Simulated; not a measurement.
# BaBr3: one candidate structure

Aim: relax BaBr3 from this start, Cu3Pd type (P4/mmm, No. 123), and see where it ends.

Computed with an electronic-structure code (DFT PBE, scalar-relativistic, plane waves, PAW, unless a step's input says otherwise).

### 1 The starting structure

It takes space group P4/mmm (No. 123, tetragonal). The conventional cell has a = 5.045 Å, b = 5.045 Å, c = 4.993 Å, α = 90.00°, β = 90.00°, γ = 90.00°. Ba (site symmetry 4/mmm) has 12 Br at 3.55 to 3.57 Å as nearest neighbours. Br (site symmetry mmm) is surrounded by 4 Ba at 3.55 Å and 8 Br at 3.55 to 3.57 Å. Around Br (site symmetry 4/mmm) lie 8 Br at 3.55 Å and 4 Ba at 3.57 Å.

As a file:

```xyz
4
Lattice="5.0447 0.0000 0.0000 0.0000 5.0447 0.0000 0.0000 0.0000 4.9929" Properties=species:S:1:pos:R:3 pbc="T T T"
Ba    0.0000    0.0000    0.0000
Br    0.0000    2.5224    2.4964
Br    2.5224    0.0000    2.4964
Br    2.5224    2.5224    0.0000
```

### 2 Probe: one point at the start

input.yaml reads:

```yaml
crystal:
  lattice:
    - [5.0447205102, 0.0, 0.0]
    - [0.0, 5.0447205102, 0.0]
    - [0.0, 0.0, 4.9928678244]
  atoms:
    - { symbol: Ba, position: [0.0, 0.0, 0.0] }
    - { symbol: Br, position: [0.0, 0.5, 0.5] }
    - { symbol: Br, position: [0.5, 0.0, 0.5] }
    - { symbol: Br, position: [0.5, 0.5, 0.0] }
basis:
  ecutwfc: 420
kpoints:
  mp_grid: { grid: [4, 4, 4] }
hamiltonian:
  xc: pbe
scf:
  occupations: { method: gaussian, width: 0.1 }
  lower_state_search: "off"
output:
  forces: true
  stress: true
  eigenvalues: true
```

Launch:

```console
$ dft run input.yaml --threads 1 --pin off --max-ram 2560MiB --backend cpu --events-out ev --progress --plain --runs-dir out
```

What it wrote, cut to the lines that bear on the results:

```text
Warning: RAYON_NUM_THREADS=1 ignored (pool sized by the plan → 1); use --threads N
[...]
Pseudopotentials: kind: paw
Pseudopotential: Ba, paw, valence charge 10, recommended cutoff 420 eV (normal), Ba.paw
Pseudopotential: Br, paw, valence charge 7, recommended cutoff 420 eV (normal), Br.paw
Functional definition: PBE
[...]
Crystal: 4 atoms, lattice volume = 127.065 Å³
Basis set: ecut = 420 eV, 2517 PW (Γ), exchange–correlation on 72×72×72 points (8 copies of the dense FFT grid, shifted against one another)
Bands: 20, of which v1, the nominal top of the filled ones, is band 16 counted from 1 (15 counted from 0)
Symmetry: 16 space group operations
Space group: P4/mmm (ITA 123), of the structure as read, at distance tolerance 5.0e-5 Å
k-points: 18 of 64
[...]
SCF iter   1: F=—  HF=-14304.739468 eV  |F-HF|=—  |Δ(HF+E_count)|=         —  Δρ=6.97e-4  dr2=6.04e-4  ethr=1.77e-3  ⟨swp⟩=9.8  Hψ=2299  notcnv=0
[...]
SCF iter   6: F=-14304.741052 eV  HF=-14304.741052 eV  |F-HF|=1.72e-8  |Δ(HF+E_count)|=   4.69e-8  Δρ=4.19e-6  dr2=6.83e-8  ethr=3.23e-10  ⟨swp⟩=7.4  Hψ=2027  notcnv=0
[...]
SCF converged after 6 iterations
Free energy (F): -14304.741052 eV
[...]
E sigma→0 (E₀):  -14304.725250 eV
Entropy (-TS):   -0.031605 eV (-7.901 meV/atom)
Fermi energy:    4.696795 eV
[...]
--- Forces (eV/Å), atoms counted from 1 ---
  atom   1  Ba    -0.00000000     0.00000000     0.00000000
  atom   2  Br     0.00000000     0.00000000     0.00000000
  atom   3  Br    -0.00000000     0.00000000     0.00000000
  atom   4  Br     0.00000000     0.00000000     0.00000000
[...]
--- Stress (GPa, compression-positive) ---
       -0.161156       0.000000       0.000000
        0.000000      -0.161156       0.000000
        0.000000       0.000000      -0.161145
  P = ⅓ Tr σ = -0.1612 GPa (-1.612 kbar)
--- Band table (eV; the first three rows and the last of 18) ---
  k-point 0: bands = ["-22.1289", "-9.3712", "-8.4317", "-8.4179", "-7.2644", "-7.2644", "-7.2623", "1.9903", "1.9903", "2.0130", "3.4694", "3.4732", "3.4732", "4.7809", "4.7858", "4.7858", "7.9966", "8.0611", "8.7120", "9.1551"]
[...]
```

Wall time 3.3 s (1 thread of Arm Neoverse V1, shared host); peak memory 0.35 GiB.

From the probe: pressure -0.2 GPa, largest force 0.00 eV/Å, gap on this mesh none (metal). By this gap the next run takes a mesh of 10×10×10.

### 3 Full relaxation

input.yaml, as its differences from that of step 2:

```diff
@@ -13,3 +13,3 @@
 kpoints:
-  mp_grid: { grid: [4, 4, 4] }
+  mp_grid: { grid: [10, 10, 10] }
 hamiltonian:
@@ -18,3 +18,2 @@
   occupations: { method: gaussian, width: 0.1 }
-  lower_state_search: "off"
 output:
@@ -23 +22,6 @@
   eigenvalues: true
+relax:
+  adjacent_minimum: "off"
+  f_tol: 0.01
+  max_steps: 80
+  cell: { stress_tol: 0.05 }
```

Launch:

```console
$ dft run input.yaml --threads 1 --pin off --max-ram 2560MiB --backend cpu --events-out ev --progress --plain --runs-dir out
```

What it wrote:

```text
Warning: RAYON_NUM_THREADS=1 ignored (pool sized by the plan → 1); use --threads N
Engine: dft, aarch64-unknown-linux-gnu
[... 4 set-up lines as earlier in the session ...]
  parameter kappa = 0.804
  parameter beta = 0.06672455060314922
  exchange = pbe_x(kappa = kappa, mu = beta*pi^2/3)
  correlation = pbe_c(beta = beta)
Crystal: 4 atoms, lattice volume = 127.065 Å³
Basis set: ecut = 420 eV, 2517 PW (Γ), exchange–correlation on 72×72×72 points (8 copies of the dense FFT grid, shifted against one another)
Bands: 20, of which v1, the nominal top of the filled ones, is band 16 counted from 1 (15 counted from 0)
[... 2 set-up lines as earlier in the session ...]
k-points: 126 of 1000
Non-local potential: Ba, projectors of the file, l = 0: 3, l = 1: 2, l = 2: 2, l = 3: 2
Non-local potential: Br, projectors of the file, l = 0: 2, l = 1: 2, l = 2: 2
PAW form: soft (Blöchl's): semilocal exchange-correlation on the pseudo side does not see the compensation charge
PAW one-centre angular grid: Ba, 194 points (default); XC on 64 Gauss nodes
PAW one-centre angular grid: Br, 110 points (default); XC on 64 Gauss nodes
Initial density: superposition of atomic densities (neutral atoms: chi_scale 0, normalization atom), corrected by the library's trained network
Initial wavefunctions: pseudopotential atomic-orbital guess
Functional: x = pbe(κ = 0.804, μ = 0.2195149727645171), c = pbe(β = 0.06672455060314922)
SCF iter   1: F=—  HF=-14304.730566 eV  |F-HF|=—  |Δ(HF+E_count)|=         —  Δρ=1.26e-3  dr2=2.19e-3  ethr=1.77e-3  ⟨swp⟩=10.7  Hψ=16578  notcnv=0
preconditioner: auto → Kerker (q_TF=auto, 2.157 Å⁻¹)  [metal: Δε(μ)=0.003 eV  Ē_g=10.762 eV  σ=0.100 eV  W_gap=0.02  n_scr=18 (ndim 8)  ℏωp=17.7 eV  f_vac=0.001  D(μ)=7.96/eV (n_scr^D=80)]
SCF iter   2: F=—  HF=-14304.731418 eV  |F-HF|=—  |Δ(HF+E_count)|=   8.52e-4  Δρ=6.38e-4  dr2=6.33e-4  ethr=7.05e-6  ⟨swp⟩=2.7  Hψ=6040  notcnv=0
SCF iter   3: F=—  HF=-14304.731668 eV  |F-HF|=—  |Δ(HF+E_count)|=   2.50e-4  Δρ=1.37e-4  dr2=7.10e-5  ethr=2.04e-6  ⟨swp⟩=2.7  Hψ=4580  notcnv=0
SCF iter   4: F=—  HF=-14304.731615 eV  |F-HF|=—  |Δ(HF+E_count)|=   5.30e-5  Δρ=5.64e-5  dr2=1.46e-5  ethr=2.29e-7  ⟨swp⟩=2.4  Hψ=3748  notcnv=0
SCF iter   5: F=—  HF=-14304.731610 eV  |F-HF|=—  |Δ(HF+E_count)|=   4.47e-6  Δρ=1.83e-5  dr2=9.52e-7  ethr=4.69e-8  ⟨swp⟩=2.7  Hψ=4380  notcnv=0
SCF iter   6: F=-14304.731611 eV  HF=-14304.731611 eV  |F-HF|=5.70e-8  |Δ(HF+E_count)|=   7.29e-7  Δρ=4.73e-6  dr2=4.90e-8  ethr=3.23e-10  ⟨swp⟩=6.0  Hψ=16078  notcnv=0
SCF 1 converged in 6 iterations: F = -14304.731611 eV  dr2 = 4.90e-8
relax step   1: F+E_penalty+E_count = -14304.73161091 eV  Δ(F+E_penalty+E_count) = +0.000e0 eV  max|allowed force component| = 6.064e-30 eV/Å  Δτ_max = 0.0000 Å  P = -0.084 GPa  Ω = 127.065 Å³  (6 SCF iters, dr2 threshold 1.00e-7 eV, accepted)
Crystal: 4 atoms, lattice volume = 126.774 Å³
Initial density: handed on by an earlier stage of this run
Initial wavefunctions: those handed on with the density
iter 1 solved again at ethr=3.12e-7 eV; its pass at ethr=3.10e-3 eV (dr2=9.66e-5 eV) is discarded
SCF iter   1: F=—  HF=-14304.731828 eV  |F-HF|=—  |Δ(HF+E_count)|=         —  Δρ=1.62e-4  dr2=8.97e-5  ethr=3.12e-7  ⟨swp⟩=2.2  Hψ=16675  notcnv=0
preconditioner: auto → Kerker (q_TF=auto, 2.157 Å⁻¹)  [metal: Δε(μ)=0.001 eV  Ē_g=10.787 eV  σ=0.100 eV  W_gap=0.01  n_scr=18 (ndim 8)  ℏωp=17.8 eV  f_vac=0.000  D(μ)=8.02/eV (n_scr^D=80)]
SCF iter   2: F=—  HF=-14304.731755 eV  |F-HF|=—  |Δ(HF+E_count)|=   7.22e-5  Δρ=7.21e-5  dr2=2.93e-5  ethr=2.89e-7  ⟨swp⟩=1.0  Hψ=2520  notcnv=0
SCF iter   3: F=—  HF=-14304.731747 eV  |F-HF|=—  |Δ(HF+E_count)|=   8.33e-6  Δρ=3.21e-5  dr2=6.46e-6  ethr=9.44e-8  ⟨swp⟩=1.6  Hψ=3273  notcnv=0
SCF iter   4: F=—  HF=-14304.731745 eV  |F-HF|=—  |Δ(HF+E_count)|=   2.31e-6  Δρ=9.92e-6  dr2=2.13e-7  ethr=2.08e-8  ⟨swp⟩=2.4  Hψ=4122  notcnv=0
iter 5 did not close the SCF: its close was put off for the readings that it lacked (scf_convergence_deferred on its scf_iter line)
SCF iter   5: F=-14304.731745 eV  HF=-14304.731745 eV  |F-HF|=7.53e-9  |Δ(HF+E_count)|=   9.59e-8  Δρ=2.59e-6  dr2=1.95e-8  ethr=6.87e-10  ⟨swp⟩=2.1  Hψ=3956  notcnv=0
SCF iter   6: F=-14304.731745 eV  HF=-14304.731745 eV  |F-HF|=1.44e-9  |Δ(HF+E_count)|=   1.09e-8  Δρ=9.94e-7  dr2=3.03e-9  ethr=6.29e-11  ⟨swp⟩=3.0  Hψ=10556  notcnv=0
SCF 2 converged in 6 iterations: F = -14304.731745 eV  dr2 = 3.03e-9
relax step   2: F+E_penalty+E_count = -14304.73174494 eV  Δ(F+E_penalty+E_count) = -1.340e-4 eV  max|allowed force component| = 5.621e-30 eV/Å  Δτ_max = 0.0000 Å  P = -0.025 GPa  Ω = 126.774 Å³  energy of the carried Pulay correction = +1.548e-5 eV  (6 SCF iters, dr2 threshold 3.27e-8 eV, accepted)
Crystal: 4 atoms, lattice volume = 126.593 Å³
iter 1 solved again at ethr=8.49e-7 eV; its pass at ethr=3.10e-3 eV (dr2=2.63e-4 eV) is discarded
SCF iter   1: F=—  HF=-14304.731902 eV  |F-HF|=—  |Δ(HF+E_count)|=         —  Δρ=2.85e-4  dr2=2.29e-4  ethr=8.49e-7  ⟨swp⟩=2.1  Hψ=16162  notcnv=0
preconditioner: auto → Kerker (q_TF=auto, 2.158 Å⁻¹)  [metal: Δε(μ)=0.001 eV  Ē_g=10.783 eV  σ=0.100 eV  W_gap=0.00  n_scr=18 (ndim 8)  ℏωp=17.8 eV  f_vac=0.000  D(μ)=8.00/eV (n_scr^D=80)]
SCF iter   2: F=—  HF=-14304.731879 eV  |F-HF|=—  |Δ(HF+E_count)|=   2.25e-5  Δρ=9.71e-5  dr2=4.51e-5  ethr=7.38e-7  ⟨swp⟩=1.0  Hψ=2520  notcnv=0
SCF iter   3: F=—  HF=-14304.731810 eV  |F-HF|=—  |Δ(HF+E_count)|=   6.93e-5  Δρ=4.45e-5  dr2=9.43e-6  ethr=1.45e-7  ⟨swp⟩=2.1  Hψ=3606  notcnv=0
SCF iter   4: F=—  HF=-14304.731806 eV  |F-HF|=—  |Δ(HF+E_count)|=   4.17e-6  Δρ=1.77e-5  dr2=7.52e-7  ethr=3.04e-8  ⟨swp⟩=2.4  Hψ=4280  notcnv=0
SCF iter   5: F=—  HF=-14304.731806 eV  |F-HF|=—  |Δ(HF+E_count)|=   8.10e-8  Δρ=4.68e-6  dr2=6.26e-8  ethr=2.42e-9  ⟨swp⟩=1.9  Hψ=3434  notcnv=0
SCF iter   6: F=-14304.731806 eV  HF=-14304.731806 eV  |F-HF|=8.28e-10  |Δ(HF+E_count)|=   1.63e-8  Δρ=1.44e-6  dr2=7.53e-9  ethr=2.58e-11  ⟨swp⟩=3.4  Hψ=11726  notcnv=0
SCF 3 converged in 6 iterations: F = -14304.731806 eV  dr2 = 7.53e-9
relax step   3: F+E_penalty+E_count = -14304.73180607 eV  Δ(F+E_penalty+E_count) = -6.113e-5 eV  max|allowed force component| = 1.331e-30 eV/Å  Δτ_max = 0.0000 Å  P = +0.013 GPa  Ω = 126.593 Å³  energy of the carried Pulay correction = +2.516e-5 eV  (6 SCF iters, dr2 threshold 8.00e-9 eV, accepted)
[... 14 lines left out ...]
relax step   4: F+E_penalty+E_count = -14304.73191470 eV  Δ(F+E_penalty+E_count) = -1.086e-4 eV  max|allowed force component| = 1.109e-30 eV/Å  Δτ_max = 0.0000 Å  P = +0.054 GPa  Ω = 126.394 Å³  energy of the carried Pulay correction = +3.594e-5 eV  (9 SCF iters, accepted)
[... 13 lines left out ...]
relax step   5: F+E_penalty+E_count = -14304.73139784 eV  Δ(F+E_penalty+E_count) = +5.169e-4 eV  max|allowed force component| = 1.233e-30 eV/Å  Δτ_max = 0.0000 Å  P = +0.404 GPa  Ω = 124.766 Å³  energy of the carried Pulay correction = +1.252e-4 eV  (8 SCF iters, dr2 threshold 1.47e-8 eV, rejected (line search))
[... 15 lines left out ...]
relax step   6: F+E_penalty+E_count = -14304.73294755 eV  Δ(F+E_penalty+E_count) = -1.033e-3 eV  max|allowed force component| = 4.832e-30 eV/Å  Δτ_max = 0.0000 Å  P = -0.002 GPa  Ω = 126.653 Å³  energy of the carried Pulay correction = +2.302e-5 eV  (10 SCF iters, accepted)
[... 13 lines left out ...]
relax step   7: F+E_penalty+E_count = -14304.73340071 eV  Δ(F+E_penalty+E_count) = -4.532e-4 eV  max|allowed force component| = 1.676e-30 eV/Å  Δτ_max = 0.0000 Å  P = +0.124 GPa  Ω = 126.036 Å³  energy of the carried Pulay correction = +5.678e-5 eV  (8 SCF iters, dr2 threshold 8.22e-9 eV, accepted)
[... 10 lines left out ...]
relax step   8: F+E_penalty+E_count = -14304.73346779 eV  Δ(F+E_penalty+E_count) = -6.707e-5 eV  max|allowed force component| = 1.321e-29 eV/Å  Δτ_max = 0.0000 Å  P = +0.081 GPa  Ω = 126.244 Å³  energy of the carried Pulay correction = +4.553e-5 eV  (6 SCF iters, dr2 threshold 4.23e-8 eV, accepted)
[... 12 lines left out ...]
relax step   9: F+E_penalty+E_count = -14304.73360400 eV  Δ(F+E_penalty+E_count) = -1.362e-4 eV  max|allowed force component| = 5.029e-30 eV/Å  Δτ_max = 0.0000 Å  P = -0.006 GPa  Ω = 126.650 Å³  energy of the carried Pulay correction = +2.404e-5 eV  (7 SCF iters, dr2 threshold 2.14e-8 eV, accepted)
Initial wavefunctions: pseudopotential atomic-orbital guess (no wavefunctions were taken with the density)
iter 1 solved again at ethr=2.22e-7 eV; its pass at ethr=3.10e-3 eV (dr2=6.90e-5 eV) is discarded
SCF iter   1: F=—  HF=-14304.733587 eV  |F-HF|=—  |Δ(HF+E_count)|=         —  Δρ=1.89e-5  dr2=4.95e-8  ethr=2.22e-7  ⟨swp⟩=4.5  Hψ=25849  notcnv=0
eigensolver tolerance schedule: the retry pair's looser diagonalisation over-reported the residual by 1391.58 of it (diagonalisation noise at 0.11 of the residual, at the tolerance the schedule requests for it); recorded, not acted on — ethr = c·dr2/N_el stays at c = 1.0e-1
preconditioner: auto → Kerker (q_TF=auto, 2.158 Å⁻¹)  [metal: Δε(μ)=0.001 eV  Ē_g=10.789 eV  σ=0.100 eV  W_gap=0.00  n_scr=18 (ndim 8)  ℏωp=17.8 eV  f_vac=0.000  D(μ)=7.50/eV (n_scr^D=80)]
SCF iter   2: F=—  HF=-14304.733542 eV  |F-HF|=—  |Δ(HF+E_count)|=   4.44e-5  Δρ=1.03e-5  dr2=1.53e-8  ethr=1.60e-10  ⟨swp⟩=2.7  Hψ=5339  notcnv=0
SCF iter   3: F=—  HF=-14304.733543 eV  |F-HF|=—  |Δ(HF+E_count)|=   1.60e-7  Δρ=1.08e-6  dr2=1.91e-9  ethr=4.94e-11  ⟨swp⟩=2.0  Hψ=4384  notcnv=0
SCF iter   4: F=—  HF=-14304.733543 eV  |F-HF|=—  |Δ(HF+E_count)|=  1.76e-10  Δρ=5.27e-7  dr2=5.42e-10  ethr=6.15e-12  ⟨swp⟩=1.0  Hψ=2520  notcnv=0
iter 5 did not close the SCF: its close was put off for the readings that it lacked (scf_convergence_deferred on its scf_iter line)
SCF iter   5: F=-14304.733543 eV  HF=-14304.733543 eV  |F-HF|=7.28e-12  |Δ(HF+E_count)|=  1.09e-11  Δρ=1.16e-7  dr2=3.95e-11  ethr=1.75e-12  ⟨swp⟩=2.0  Hψ=4325  notcnv=0
SCF iter   6: F=-14304.733543 eV  HF=-14304.733543 eV  |F-HF|=5.46e-12  |Δ(HF+E_count)|=  5.46e-12  Δρ=7.53e-8  dr2=7.70e-12  ethr=1.00e-12  ⟨swp⟩=4.3  Hψ=10694  notcnv=0
SCF 10 converged in 6 iterations: F = -14304.733543 eV  dr2 = 7.70e-12
relax step  10: F+E_penalty+E_count = -14304.73354257 eV  Δ(F+E_penalty+E_count) = +6.144e-5 eV  max|allowed force component| = 3.944e-30 eV/Å  Δτ_max = 0.0000 Å  P = -0.006 GPa  Ω = 126.650 Å³  stress off target by 9.54e-3 GPa  SCF on the basis re-selected at this cell (its energy is not comparable with the rows above)  (6 SCF iters)
basis re-selected at this cell: Δ(F+E_penalty+E_count) = +6.144e-5 eV, ΔP = -0.000 GPa vs the last step (what re-selecting the basis moved, of the pressure what is left beyond the Pulay correction that the steps carried, after the strain that the cell walked since its last selection, with what the two solves' SCF thresholds leave and, on support functions, any second-order correction that the steps lacked; it is no measure of the basis error at this ecutwfc). This SCF's stress stands 9.54e-3 GPa from its target on what of the cell is left free (relax.cell.stress_tol is 5.00e-2 GPa) and its largest allowed force component is 3.94e-30 eV/Å (relax.f_tol is 1.00e-2 eV/Å): within both
SCF converged after 6 iterations
Free energy (F): -14304.733543 eV
Harris-Foulkes:  -14304.733543 eV  (|F-HF|=5.46e-12)
Internal energy: -14304.696057 eV  (E = F + TS)
E sigma→0 (E₀):  -14304.714800 eV
Entropy (-TS):   -0.037486 eV (-9.372 meV/atom)
Fermi energy:    4.752654 eV
--- Per-component energies (eV) ---
  E_band       = -86.952422
  E_kinetic    = 566.346222
  E_local      = -817.366885  (includes V_loc(G=0)·N_el)
  E_nonlocal   = 267.218310
  E_hartree    = 206.147406
  E_xc         = -960.320908
  E_vxc        = -444.735443  (∫ρ·V_xc dr)
  E_paw        = -11965.792467  (= ΣΔE_a)
  E_vpaw       = -70.709436  (= ΣTr[D̂ρ^β])
  E_aug_tail   = -0.000002  (compensation charges beyond the density's cutoff)
  E_ewald      = -1600.927733
  E_smearing   = -0.037486  (= −TS)
  E_closure    = 0.000000  (closes the sum)
  Σ components = -14304.733543   (vs F -14304.733543, Δ=0.00e0)
--- Forces (eV/Å), atoms counted from 1 ---
  atom   1  Ba     0.00000000    -0.00000000     0.00000000
  atom   2  Br     0.00000000    -0.00000000     0.00000000
  atom   3  Br    -0.00000000     0.00000000     0.00000000
  atom   4  Br     0.00000000     0.00000000     0.00000000
  max |Σ_I F_I| component: 9.47e-30 eV/Å
--- Stress (GPa, compression-positive) ---
       -0.004309       0.000000       0.000000
        0.000000      -0.004309       0.000000
        0.000000       0.000000      -0.009537
  P = ⅓ Tr σ = -0.0061 GPa (-0.061 kbar)
--- Band table (eV; the first three rows and the last of 126) ---
  k-point 0: bands = ["-22.0848", "-9.3506", "-8.4282", "-8.3544", "-7.2254", "-7.2254", "-7.2125", "1.9726", "1.9726", "2.1289", "3.4990", "3.4990", "3.5115", "4.7943", "4.8559", "4.8559", "7.8520", "8.2721", "8.7760", "9.1133"]
  k-point 1: bands = ["-22.0842", "-9.3409", "-8.4256", "-8.3979", "-7.2227", "-7.2227", "-7.1811", "1.9903", "1.9903", "2.1374", "3.4252", "3.4543", "3.4543", "4.6426", "4.7996", "4.7996", "7.9751", "8.4629", "8.9856", "9.1440"]
  k-point 2: bands = ["-22.0826", "-9.3134", "-8.5044", "-8.4187", "-7.2154", "-7.2154", "-7.1087", "2.0372", "2.0372", "2.1728", "3.2198", "3.3469", "3.3469", "4.2733", "4.6533", "4.6533", "8.3320", "8.9651", "9.2295", "9.5283"]
  k-point 125: bands = ["-22.0733", "-8.7440", "-8.6911", "-8.6911", "-7.3469", "-7.2837", "-7.2837", "1.2111", "1.9465", "1.9465", "2.1491", "4.3540", "4.6669", "4.6669", "4.7855", "5.0349", "9.2862", "9.3766", "9.3766", "9.7439"]
--- Relaxed structure (9 steps of the walk, 8 accepted, 1 SCFs on fresh bases) ---
  F+E_penalty+E_count = -14304.73354257 eV   max|allowed force component| = 3.944e-30 eV/Å   (the final SCF, on the basis selected at the relaxed cell)
  cell:  # Å, volume = 126.6501 Å³
    - [5.12989056450279, 1.5098235541731991e-34, 0.0]
    - [1.5098235541731991e-34, 5.12989056450279, 0.0]
    - [0.0, 0.0, 4.812705848076558]
  atoms:
    - { symbol: Ba, position: [4.939912961886665e-37, 1.258279716706981e-37, 0.0] }
    - { symbol: Br, position: [-3.2622066729440266e-37, 0.5, 0.5] }
    - { symbol: Br, position: [0.5, -1.9107210512958065e-37, 0.5] }
    - { symbol: Br, position: [0.5, 0.5, 0.0] }
```

It took 3.8 min on 1 thread of Arm Neoverse V1, shared host; peak memory 0.55 GiB.

The steps of the relaxation:

```
step  energy from step 1 (eV/cell)  largest force component (eV/Å)  pressure (GPa)  volume (Å³)
   1                        0.0000                          0.0000           -0.08       127.06
   2                       -0.0001                          0.0000           -0.02       126.77
   3                       -0.0002                          0.0000            0.01       126.59
   4                       -0.0003                          0.0000            0.05       126.39
   5                        0.0002                          0.0000            0.40       124.77
   6                       -0.0013                          0.0000            0.00       126.65
   7                       -0.0018                          0.0000            0.12       126.04
   8                       -0.0019                          0.0000            0.08       126.24
   9                       -0.0020                          0.0000           -0.01       126.65
  10                       -0.0019                          0.0000           -0.01       126.65
```

Step 1 is the start. Step 10 repeats the geometry before it on a plane-wave basis chosen anew for that cell, so its energy need not be comparable with the rows above. Step 5 was tried and not accepted.

|  | before | after | change |
| --- | --- | --- | --- |
| a (Å) | 5.045 | 5.130 | +1.7 % |
| b (Å) | 5.045 | 5.130 | +1.7 % |
| c (Å) | 4.993 | 4.813 | -3.6 % |
| volume (Å³/atom) | 31.77 | 31.66 | -0.3 % |
| shortest distance (Å) | 3.549 | 3.517 | -0.9 % |
| space group (0.01 Å) | P4/mmm | P4/mmm | same |

The run keeps the 16 symmetry operations of the start, so it could not have lowered the symmetry.

(Part 1 of 2 ends here.)
